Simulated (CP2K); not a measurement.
# PM6 run of CH2F2OSi (SMILES FC1O[SiH]1F)

Aim: the energy difference between two shapes of CH2F2OSi at PM6, from 2 runs. 

The calculation is run with CP2K 2026.2.

5 further runs of the same task are left out: 1 that didn't finish, 4 set aside as unsound or not needed.

## 1. The system as given

The species is CH2F2OSi (7 atoms), meant as a singlet with charge 0. SMILES: `FC1O[SiH]1F`. The shape is that of a GFN2-xTB optimisation.

Bond lengths: F1–C2 1.353 Å, C2–O3 1.456 Å, C2–Si4 1.845 Å, O3–Si4 1.639 Å, Si4–F5 1.599 Å, C2–H6 1.085 Å, Si4–H7 1.427 Å. Some angles: F1–C2–O3 111.8°, F1–C2–Si4 121.3°, O3–C2–Si4 58.1°, C2–O3–Si4 72.9°, C2–Si4–O3 49.0°, C2–Si4–F5 117.2°, O3–Si4–F5 113.8°, F1–C2–H6 109.7°, O3–C2–H6 112.6°, Si4–C2–H6 128.1°.

## 2. Energy and forces at PM6

Contents of gas.inp:

```
&GLOBAL
 PROJECT_NAME gas
 RUN_TYPE ENERGY_FORCE
 PRINT_LEVEL MEDIUM
&END GLOBAL

&FORCE_EVAL
 METHOD Quickstep
 &DFT
  CHARGE 0
  MULTIPLICITY 1
  &QS
   METHOD PM6
   EPS_DEFAULT 1.0E-10
   &SE
    &COULOMB
     CUTOFF [angstrom] 50
     RC_RANGE [angstrom] 0
    &END COULOMB
    &EXCHANGE
     CUTOFF [angstrom] 50
     RC_RANGE [angstrom] 0
    &END EXCHANGE
   &END SE
  &END QS
  &POISSON
   PERIODIC NONE
   POISSON_SOLVER ANALYTIC
  &END POISSON
  &SCF
   SCF_GUESS ATOMIC
   EPS_SCF 1.0E-06
   MAX_SCF 100
   ADDED_MOS 4
   &DIAGONALIZATION
    ALGORITHM STANDARD
   &END DIAGONALIZATION
   &MIXING
    METHOD DIRECT_P_MIXING
    ALPHA 0.4
   &END MIXING
  &END SCF
  &PRINT
   &MOMENTS
    PERIODIC F
    REFERENCE COM
    MAX_MOMENT 1
   &END MOMENTS
   &MO ON
    ENERGIES T
    OCCUPATION_NUMBERS T
    NDIGITS 6
    &EACH
     QS_SCF 0
    &END EACH
    ADD_LAST NUMERIC
   &END MO
   &HIRSHFELD OFF
   &END HIRSHFELD
  &END PRINT
 &END DFT
 &SUBSYS
  &CELL
   ABC [angstrom] 11.9 13.3 13.8
   PERIODIC NONE
  &END CELL
  &COORD
   F      6.902305     5.018435     8.165795
   C      6.266565     6.182825     7.900515
   O      4.997695     5.962865     7.220215
   Si     5.980035     6.744235     6.166725
   F      5.599305     8.281565     5.949865
   H      6.155625     6.754695     8.815795
   H      6.450875     6.099775     4.984205
  &END COORD
 &END SUBSYS
 &PRINT
  &FORCES ON
  &END FORCES
 &END PRINT
&END FORCE_EVAL
```

Started as:

```
OMP_NUM_THREADS=1 cp2k.psmp -i gas.inp -o gas.out
```

What it wrote:

```text
CP2K| version string:                                       CP2K version 2026.2
[...]
 GLOBAL| Method name                                                        CP2K
[...]
 GLOBAL| Run type                                                   ENERGY_FORCE
[...]
                             - Atoms:                                          7
[...]
                             - Spherical basis functions:                     27
[...]
 Number of electrons:                                                         30
[...]
     1 P_Mix/Diag. 0.40E+00    0.0     0.80808785       -48.3356489790 -4.83E+01
[...]
    18 DIIS/Diag.  0.15E-06    0.0     0.00000073       -53.5651292078 -4.25E-11
  *** SCF run converged in    18 steps ***
  Core-core repulsion energy [eV]:                           1984.32253939538873
  Core Hamiltonian energy [eV]:                             -2443.34786307291779
  Two-electron integral energy [eV]:                        -1997.11193704187144
  Electronic energy [eV]:                                   -3441.90383159385374
  Total energy [eV]:                                        -1457.58129219846501
  Atomic reference energy [eV]:                              1450.41660654072030
  Heat of formation [kcal/mol]:                              -165.22158940141941
[...]
 SE_DIPOLE| Moment [Debye]         -1.29319894      -1.09947977       1.34508371
 SE_DIPOLE| Derivative [a.u.]       0.00000000       0.00000000       0.00000000
 ENERGY| Total FORCE_EVAL ( QS ) energy [hartree]            -53.565129207763817
 FORCES| Atomic forces [hartree/bohr]
 FORCES|   Atom     x               y               z               |f|
 FORCES|      1 -9.53155651E-03  9.60522327E-05 -2.58180530E-03   9.87550070E-03
 FORCES|      2  4.05282455E-02  1.38853830E-02  6.48161030E-03   4.33284412E-02
 FORCES|      3 -4.23790103E-02 -2.79216745E-02  4.06033039E-03   5.09125397E-02
 FORCES|      4  1.00003920E-02  2.52182655E-02 -1.92544650E-02   3.32671486E-02
 FORCES|      5  5.86490525E-03 -1.21829590E-02 -6.63781635E-04   1.35374373E-02
 FORCES|      6 -3.29148320E-03  8.97427251E-07  1.14660669E-02   1.19291472E-02
 FORCES|      7 -1.19149279E-03  9.04035296E-04  4.92044383E-04   1.57449756E-03
 FORCES| Sum    -4.05925293E-16 -1.08940634E-15 -1.66533454E-16
 FORCES| Total atomic force                                       1.17444238E-15
[...]
```

It took 1.3 s on 1 thread of Intel Xeon Platinum 8259CL at 2.50GHz (Skylake/Cascade Lake), shared host; peak memory 0.19 GiB.

## 3. The distorted shape, same level

Contents of molecule.inp:

```
&FORCE_EVAL
 METHOD QUICKSTEP
 &DFT
  CHARGE 0
  MULTIPLICITY 1
  &QS
   METHOD PM6
   EPS_DEFAULT 1.0E-10
   &SE
    &COULOMB
     CUTOFF [angstrom] 50
     RC_RANGE [angstrom] 0
    &END COULOMB
    &EXCHANGE
     CUTOFF [angstrom] 50
     RC_RANGE [angstrom] 0
    &END EXCHANGE
   &END SE
  &END QS
  &POISSON
   PERIODIC NONE
   POISSON_SOLVER ANALYTIC
  &END POISSON
  &SCF
   SCF_GUESS ATOMIC
   EPS_SCF 1.0E-06
   MAX_SCF 100
   ADDED_MOS 4
   &DIAGONALIZATION
    ALGORITHM STANDARD
   &END DIAGONALIZATION
   &MIXING
    METHOD DIRECT_P_MIXING
    ALPHA 0.4
   &END MIXING
  &END SCF
  &PRINT
   &MOMENTS
    PERIODIC F
    REFERENCE COM
    MAX_MOMENT 1
   &END MOMENTS
   &MO ON
    ENERGIES T
    OCCUPATION_NUMBERS T
    NDIGITS 6
    &EACH
     QS_SCF 0
    &END EACH
    ADD_LAST NUMERIC
   &END MO
   &HIRSHFELD OFF
   &END HIRSHFELD
  &END PRINT
 &END DFT
 &SUBSYS
  &CELL
   ABC [angstrom] 11.9 13.3 13.8
   PERIODIC NONE
  &END CELL
  &COORD
   F      6.902305     5.018435     8.165795
   C      6.393465     6.204823     7.968552
   O      4.997695     5.962865     7.220215
   Si     5.980035     6.744235     6.166725
   F      5.599305     8.281565     5.949865
   H      6.155625     6.754695     8.815795
   H      6.450875     6.099775     4.984205
  &END COORD
 &END SUBSYS
 &PRINT
  &FORCES ON
  &END FORCES
 &END PRINT
&END FORCE_EVAL

&GLOBAL
 PROJECT molecule
 RUN_TYPE ENERGY_FORCE
 PRINT_LEVEL MEDIUM
&END GLOBAL
```

Started as:

```
OMP_NUM_THREADS=1 cp2k.psmp -i molecule.inp -o molecule.out
```

What it wrote:

```text
CP2K| version string:                                       CP2K version 2026.2
[...]
 GLOBAL| Method name                                                        CP2K
[...]
 GLOBAL| Run type                                                   ENERGY_FORCE
[...]
                             - Atoms:                                          7
[...]
                             - Spherical basis functions:                     27
[...]
 Number of electrons:                                                         30
[...]
     1 P_Mix/Diag. 0.40E+00    0.0     0.80774636       -48.3731628922 -4.84E+01
[...]
    18 DIIS/Diag.  0.13E-06    0.0     0.00000067       -53.5635178988 -1.46E-11
  *** SCF run converged in    18 steps ***
  Core-core repulsion energy [eV]:                           1973.59150954349388
  Core Hamiltonian energy [eV]:                             -2441.69131773721119
  Two-electron integral energy [eV]:                        -1978.87527611535347
  Electronic energy [eV]:                                   -3431.12895579488804
  Total energy [eV]:                                        -1457.53744625139416
  Atomic reference energy [eV]:                              1450.41660654072030
  Heat of formation [kcal/mol]:                              -164.21047776164667
[...]
 SE_DIPOLE| Moment [Debye]         -1.76099475      -0.92553050       1.00419232
 SE_DIPOLE| Derivative [a.u.]       0.00000000       0.00000000       0.00000000
 ENERGY| Total FORCE_EVAL ( QS ) energy [hartree]            -53.563517898786813
 FORCES| Atomic forces [hartree/bohr]
 FORCES|   Atom     x               y               z               |f|
 FORCES|      1  6.98040817E-03 -2.17963887E-02  7.46599460E-03   2.40738392E-02
 FORCES|      2 -1.87587943E-02  2.37463020E-02 -6.56405825E-02   7.22804627E-02
 FORCES|      3  4.29774811E-03 -8.72821672E-03  6.10910641E-03   1.14879758E-02
 FORCES|      4  4.67587528E-03  9.39964057E-03  2.10263782E-02   2.35016092E-02
 FORCES|      5  6.22577755E-03 -1.27966415E-02 -6.24006500E-04   1.42444278E-02
 FORCES|      6 -1.99557040E-03  9.38104390E-03  3.10297010E-02   3.24781254E-02
 FORCES|      7 -1.42544437E-03  7.94260478E-04  6.33408745E-04   1.75041366E-03
 FORCES| Sum     9.61036806E-16 -1.78329573E-15  4.99600361E-16
 FORCES| Total atomic force                                       2.08646494E-15
[...]
```

Run time: 1.1 s. Hardware: 1 thread of Intel Xeon Platinum 8259CL at 2.50GHz (Skylake/Cascade Lake), shared host; peak memory 0.19 GiB.

## 4. Summary of results

Level: PM6.

| quantity | value |
| --- | --- |
| first shape: total energy | -53.56513 Eh |
| first shape: dipole moment | 2.17 D |
| first shape: HOMO energy | -10.24 eV |
| first shape: LUMO energy | -0.94 eV |
| first shape: HOMO–LUMO gap | 9.30 eV |
| first shape: heat of formation at this unrelaxed shape | -165.2 kcal/mol |
| first shape: largest force on an atom | 2.618 eV/Å |
| distorted shape: total energy | -53.56352 Eh |
| distorted shape: dipole moment | 2.23 D |
| distorted shape: HOMO energy | -10.41 eV |
| distorted shape: LUMO energy | -0.91 eV |
| distorted shape: HOMO–LUMO gap | 9.50 eV |
| distorted shape: heat of formation at this unrelaxed shape | -164.2 kcal/mol |
| distorted shape: largest force on an atom | 3.717 eV/Å |
| energy change with the atoms displaced | 0.044 eV |

What this shows: With the atoms displaced the energy rises by 0.04 eV (4.2 kJ/mol). The first shape isn't relaxed at this level, so the change isn't measured from a minimum. The largest force (first shape) is 2.62 eV/Å: the shape isn't a stationary point for this species at this level.
